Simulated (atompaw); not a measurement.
# Eu: generating and testing a PAW (atompaw) potential

Task: generate the file, and judge it by its logarithmic derivatives, its ghosts and its cutoff.

Program: atompaw 4.2.0.5. Reference atom: PBEsol, scalar-relativistic, spherical and spin-unpolarised. All values are calculated.

**1. The design**

The settings as typed:

* element: europium (Eu, Z = 63)
* type: PAW
* frozen core: [Kr] 4d10
* valence charge: 17
* reference configuration: 4f7 5s2 5p6 5d0 6s2 6p0
* partial waves: 5s (bound): rc 2.00 bohr; 6s (bound): rc 2.65 bohr; 5p (bound): rc 2.25 bohr; 6p (bound, empty): rc 2.65 bohr; 5d (bound, empty): rc 2.35 bohr; 5d channel at 0.3 Ry: rc 2.65 bohr; 4f (bound): rc 1.40 bohr; 4f channel at 0.1 Ry: rc 1.40 bohr
* local potential: troulliermartins scheme with l = 4 at -0.5 Ry, radius 2.65 bohr
* core correction: smooth core density matched at 1.90 bohr
* augmentation charge: sinc compensation charge, radius 2.35 bohr; PAW radius 2.65 bohr; waves and projectors: custom polynom vanderbiltortho

An earlier all-electron run gives the scale for the radii.

All-electron outer shells of the reference configuration (PBEsol, scalar-relativistic, ld1.x):

```
shell  level (eV)  outermost node (bohr)  outermost maximum (bohr)
   4p     -258.03                   0.30                      0.55
   4d     -134.71                   0.27                      0.57
   5s      -44.70                   0.67                      1.23
   5p      -23.79                   0.72                      1.41
   6s       -3.64                   1.67                      3.60
   4f       -2.76                      –                      0.60
   5d       -1.57                   0.82                      2.16
   6p       -1.18                   2.02                      4.86
```

**2. Generating the potential**

Input file Eu.input:

```
Eu 63
GGA-PBESOL scalarrelativistic loggrid 2001 logderivrange -5 5 251
6 6 5 4 0 0
6 1 0
5 2 0
4 3 7
0 0 0
c
c
c
c
v
v
c
c
c
v
v
c
c
v
v
3
2.65 2.35 2.65 1.90
n
n
y
0.3
n
y
0.1
n
custom polynom vanderbiltortho sinc
4 -0.5 troulliermartins
2.00
2.65
2.25
2.65
2.35
2.65
1.40
1.40
PWSCFOUT
UPFDX 0.0125d0 UPFXMIN -7.d0 UPFZMESH 63.d0
END
```

The run is started by

```console
$ atompaw < Eu.input > Eu.log
```

The output, the file Eu (summary file):

```text
 Completed calculations for Eu (AE)

 Exchange-correlation type: GGA, Perdew-Burke-Ernzerhof modified (PBEsol)

 Radial integration grid is logarithmic 
 r0 =   1.0731559E-04 h =   6.7608823E-03   n =      2001 rmax =   8.0000000E+01

 Scalar relativistic calculation

 AEatom converged in  94 iterations
   nz     =  63.00
   delta  =       4.412645649843E-15

 All Electron Orbital energies:         
  n  l      occupancy      energy
  1  0      2.0000000E+00 -3.5537313E+03
  2  0      2.0000000E+00 -5.8358960E+02
  3  0      2.0000000E+00 -1.2840475E+02
  4  0      2.0000000E+00 -2.5473072E+01
  5  0      2.0000000E+00 -3.2853144E+00
  6  0      2.0000000E+00 -2.6765154E-01
  2  1      6.0000000E+00 -5.2000392E+02
  3  1      6.0000000E+00 -1.0862002E+02
  4  1      6.0000000E+00 -1.8964652E+01
  5  1      6.0000000E+00 -1.7487584E+00
  6  1      0.0000000E+00 -8.6700301E-02
  3  2      1.0000000E+01 -8.2162869E+01
  4  2      1.0000000E+01 -9.9013251E+00
  5  2      0.0000000E+00 -1.1581323E-01
  4  3      7.0000000E+00 -2.0269022E-01

 Total energy
   Total                    :   -21680.60684694800148

 ---
 Completed calculations for Eu (SC)

 Exchange-correlation type: GGA, Perdew-Burke-Ernzerhof modified (PBEsol)

 Radial integration grid is logarithmic 
 r0 =   1.0731559E-04 h =   6.7608823E-03   n =      2001 rmax =   8.0000000E+01

 Scalar relativistic calculation

 SCatom converged in   4 iterations
   nz     =  63.00
   delta  =       5.304904808062E-15

 Valence Electron Orbital energies:         
  n  l      occupancy      energy
   5  0      2.0000000E+00 -3.2853144E+00
   6  0      2.0000000E+00 -2.6765154E-01
   5  1      6.0000000E+00 -1.7487584E+00
   6  1      0.0000000E+00 -8.6700302E-02
   5  2      0.0000000E+00 -1.1581323E-01
   4  3      7.0000000E+00 -2.0269022E-01

 Total energy
   Total                    :   -21680.60684695161399
   Valence                  :     -634.45147945400845

 PAW parameters: 
       lmax =            3
         rc =    2.6678261328651929     
        irc =         1498
   rc_shape =    2.3621279143784335     
    rc_vloc =    2.6678261328651929     
    rc_core =    1.9025663107637563     
   Vloc: Norm-conserving Troullier-Martins with l= 4;e=  -5.0000E-01
   Projector type: polynomial pseudization + Vanderbilt ortho.
   Sinc^2 compensation charge shape zeroed at   2.3621E+00

 Number of basis functions     8
 No.   n  nodes  l      Energy         Cp coeff         Occ
  1    5    4    0   -0.3285314E+01  0.1222033E+01  0.2000000E+01
  2    6    5    0   -0.2676515E+00  0.1759737E+02  0.2000000E+01
  3    5    3    1   -0.1748758E+01  0.2635049E+01  0.6000000E+01
  4    6    4    1   -0.8670030E-01  0.9397557E+02  0.0000000E+00
  5    5    2    2   -0.1158132E+00  0.3036009E+03  0.0000000E+00
  6  999    3    2    0.3000000E+00  0.5150185E+02  0.0000000E+00
  7    4    0    3   -0.2026902E+00  0.3456916E+03  0.7000000E+01
  8  999    1    3    0.1000000E+00  0.1380393E+03  0.0000000E+00

 Eigenvalues of overlap operator (in the basis of projectors):
    1        3.13324109E-01
    2        4.28988074E-01
    3        8.73697922E-01
    4        3.18642038E+00
    5        4.76402845E+01
    6        9.58353301E+02
    7        1.38789847E+03
    8        3.84245241E+05

 Orbital leakage outside PAW augmentation regions
   orb  is_core?  %out_of_sphere
   1 0    T           0.00
   2 0    T          -0.00
   3 0    T          -0.00
   4 0    T           0.00
   5 0    F           1.27
   6 0    F          88.14
   2 1    T           0.00
   3 1    T           0.00
   4 1    T           0.00
   5 1    F           5.54
   6 1    F          96.72
   3 2    T           0.00
   4 2    T           0.00
   5 2    F          58.15
   4 3    F           2.33

 Summary of PAW energies
   Total valence energy     :   -634.45147765108538
   Smooth energy            :     43.78668073353130
   One center               :   -678.23815838461667
   Smooth kinetic           :     55.29161892709132
   Vloc energy              :     -4.49170265565941
   Smooth exch-corr         :    -14.88500648833098
   One-center xc            :   -461.55362388612679
```

It took 56 s on 1 thread of Intel Xeon Platinum 8488C, shared host.

All-electron and pseudo partial waves u(r) = r·R(r), from the program's wave files:

| r (bohr) | 6s AE | 6s PS | 4f AE | 4f PS |
| --- | --- | --- | --- | --- |
| 0.102 | 0.0129 | -0.0390 | 0.0708 | 0.0004 |
| 0.204 | -0.0980 | -0.0766 | 0.3578 | 0.0058 |
| 0.306 | 0.0396 | -0.1113 | 0.6771 | 0.0271 |
| 0.408 | 0.1441 | -0.1420 | 0.8978 | 0.0769 |
| 0.510 | 0.1312 | -0.1675 | 1.0041 | 0.1626 |
| 0.612 | 0.0442 | -0.1868 | 1.0245 | 0.2816 |
| 0.713 | -0.0608 | -0.1989 | 0.9938 | 0.4176 |
| 0.815 | -0.1519 | -0.2037 | 0.9361 | 0.5494 |
| 0.917 | -0.2138 | -0.2006 | 0.8669 | 0.6494 |
| 1.019 | -0.2439 | -0.1895 | 0.7951 | 0.6992 |
| 1.121 | -0.2458 | -0.1707 | 0.7252 | 0.6964 |
| 1.223 | -0.2248 | -0.1446 | 0.6595 | 0.6553 |
| 1.325 | -0.1870 | -0.1118 | 0.5989 | 0.5989 |
| 1.427 | -0.1375 | -0.0732 | 0.5436 | 0.5436 |
| 1.529 | -0.0809 | -0.0299 | 0.4934 | 0.4934 |
| 1.631 | -0.0208 | 0.0170 | 0.4481 | 0.4481 |
| 1.733 | 0.0401 | 0.0662 | 0.4073 | 0.4073 |
| 1.835 | 0.0998 | 0.1166 | 0.3707 | 0.3707 |
| 1.937 | 0.1569 | 0.1668 | 0.3378 | 0.3378 |
| 2.038 | 0.2100 | 0.2152 | 0.3084 | 0.3084 |
| 2.140 | 0.2596 | 0.2620 | 0.2818 | 0.2818 |
| 2.242 | 0.3047 | 0.3056 | 0.2578 | 0.2578 |
| 2.344 | 0.3453 | 0.3456 | 0.2363 | 0.2363 |
| 2.446 | 0.3815 | 0.3815 | 0.2169 | 0.2169 |
| 2.548 | 0.4132 | 0.4132 | 0.1994 | 0.1994 |
| 2.650 | 0.4410 | 0.4410 | 0.1836 | 0.1836 |

**3. Does it scatter like the atom?**

Taken from the files of the generation run. The phase is arctan(r·u′/u) with u = r·R, unwrapped, with energies in Ry. A pole is an energy at which the radial function vanishes at the test radius. The pseudo phase is shifted by a multiple of π to meet the all-electron one at the reference energy. Levels narrower than the energy grid can be missing from the poles. The last column is the largest difference on the grid between −1 and +1 Ry.

```tsv
channel	radius (bohr)	reference (Ry)	poles AE	poles PS	window around the reference with phases within 0.05 rad (Ry)	largest difference near zero (rad)
s	2.67	-0.27	-3.15, 3.90	-3.15, 3.44	below 4.0	0.016
p	2.67	-0.09	-1.42	-1.42, 4.32	below 1.4	0.008
d	2.67	-0.12	1.11	1.10	below 2.6	0.000
f	2.67	-0.20	-0.14, 4.27	-0.14, 4.55	the whole range	0.001
```

Phases (rad) along the scan:

| E (Ry) | s AE | s PS | p AE | p PS |
| --- | --- | --- | --- | --- |
| -5.00 | 1.366 | 1.366 | 1.381 | 1.381 |
| -4.52 | 1.343 | 1.342 | 1.367 | 1.366 |
| -4.04 | 1.296 | 1.295 | 1.348 | 1.347 |
| -3.56 | 1.048 | 1.047 | 1.321 | 1.320 |
| -3.08 | -1.624 | -1.625 | 1.277 | 1.276 |
| -2.60 | -1.747 | -1.747 | 1.182 | 1.181 |
| -2.12 | -1.800 | -1.800 | 0.698 | 0.696 |
| -1.64 | -1.850 | -1.851 | -1.408 | -1.408 |
| -1.16 | -1.915 | -1.915 | -1.658 | -1.658 |
| -0.68 | -2.015 | -2.015 | -1.750 | -1.750 |
| -0.20 | -2.204 | -2.204 | -1.823 | -1.823 |
| 0.28 | -2.656 | -2.658 | -1.911 | -1.911 |
| 0.76 | -3.571 | -3.585 | -2.050 | -2.053 |
| 1.24 | -4.177 | -4.192 | -2.339 | -2.360 |
| 1.72 | -4.420 | -4.435 | -3.067 | -3.177 |
| 2.20 | -4.538 | -4.555 | -3.940 | -4.054 |
| 2.68 | -4.609 | -4.630 | -4.313 | -4.391 |
| 3.16 | -4.658 | -4.684 | -4.474 | -4.540 |
| 3.64 | -4.695 | -4.732 | -4.562 | -4.627 |
| 4.12 | -4.726 | -4.783 | -4.619 | -4.690 |
| 4.60 | -4.754 | -4.853 | -4.659 | -4.744 |

**4. Cutoff and ghost test in a Bessel basis**

A separate test, outside the generator: the pseudo-atom's Hamiltonian at the reference potential is diagonalised in spherical Bessel functions j_l(qr) that vanish at 20 bohr, with q² up to the cutoff.

All-electron valence levels (Ry): 5s -3.2853, 6s -0.2677, 5p -1.7488, 6p -0.0867, 5d -0.1158, 4f -0.2027. The lowest levels of each channel (Ry) by cutoff; the last column sums, over occupied levels, occupation times the distance from the level at 400 Ry. A positive value at high cutoff is not a bound level.

| cutoff (Ry) | s #1 | s #2 | p #1 | p #2 | d #1 | f #1 | Σ f·Δε (mRy) |
| --- | --- | --- | --- | --- | --- | --- | --- |
| 8 | -3.2728 | -0.2675 | -1.6456 | -0.0854 | -0.0514 | 0.0941 | 2721.9 |
| 15 | -3.2849 | -0.2676 | -1.7481 | -0.0866 | -0.1155 | 0.0940 | 2082.1 |
| 30 | -3.2853 | -0.2676 | -1.7487 | -0.0866 | -0.1158 | 0.0938 | 2075.8 |
| 45 | -3.2853 | -0.2676 | -1.7488 | -0.0866 | -0.1158 | -0.1449 | 404.3 |
| 60 | -3.2853 | -0.2676 | -1.7488 | -0.0866 | -0.1158 | -0.1965 | 43.7 |
| 90 | -3.2853 | -0.2676 | -1.7488 | -0.0866 | -0.1158 | -0.2005 | 15.5 |
| 100 | -3.2853 | -0.2676 | -1.7488 | -0.0866 | -0.1158 | -0.2020 | 5.0 |
| 140 | -3.2853 | -0.2676 | -1.7488 | -0.0866 | -0.1158 | -0.2024 | 1.9 |
| 160 | -3.2853 | -0.2676 | -1.7488 | -0.0866 | -0.1158 | -0.2026 | 0.6 |
| 200 | -3.2853 | -0.2676 | -1.7488 | -0.0866 | -0.1158 | -0.2026 | 0.4 |
| 400 | -3.2853 | -0.2676 | -1.7488 | -0.0866 | -0.1158 | -0.2027 | 0.0 |

The sum stays within 10 mRy from 100 Ry and within 1 mRy from 160 Ry. The sum leaves out empty levels, which can need more. Ghost test: no level below the all-electron spectrum of its channel (s, p, d, f tested).

**5. Outcome**

```
                                                quantity                                              value
               cutoffs for 10 and 1 mRy, occupied levels                                  100 Ry and 160 Ry
                                            bound ghosts                                         none found
largest phase difference near zero energy, channels read                                          0.016 rad
         lowest eigenvalue of the overlap (Bessel basis)                                          0.603 (d)
        share of valence orbitals outside the PAW sphere  5s 1 %, 6s 88 %, 5p 6 %, 6p 97 %, 5d 58 %, 4f 2 %
                                                UPF file                                            written
```

What this shows: The potential is hard: the looser tolerance needs 100 Ry. The slowest occupied level is 4f: taken alone it needs 100 Ry to come within 1 mRy, against 15 Ry for 5p. It is free of bound ghosts as far as tested. Near zero energy the phases of the channels with partial waves agree within 0.016 rad. All of this concerns the isolated atom, not yet a solid.
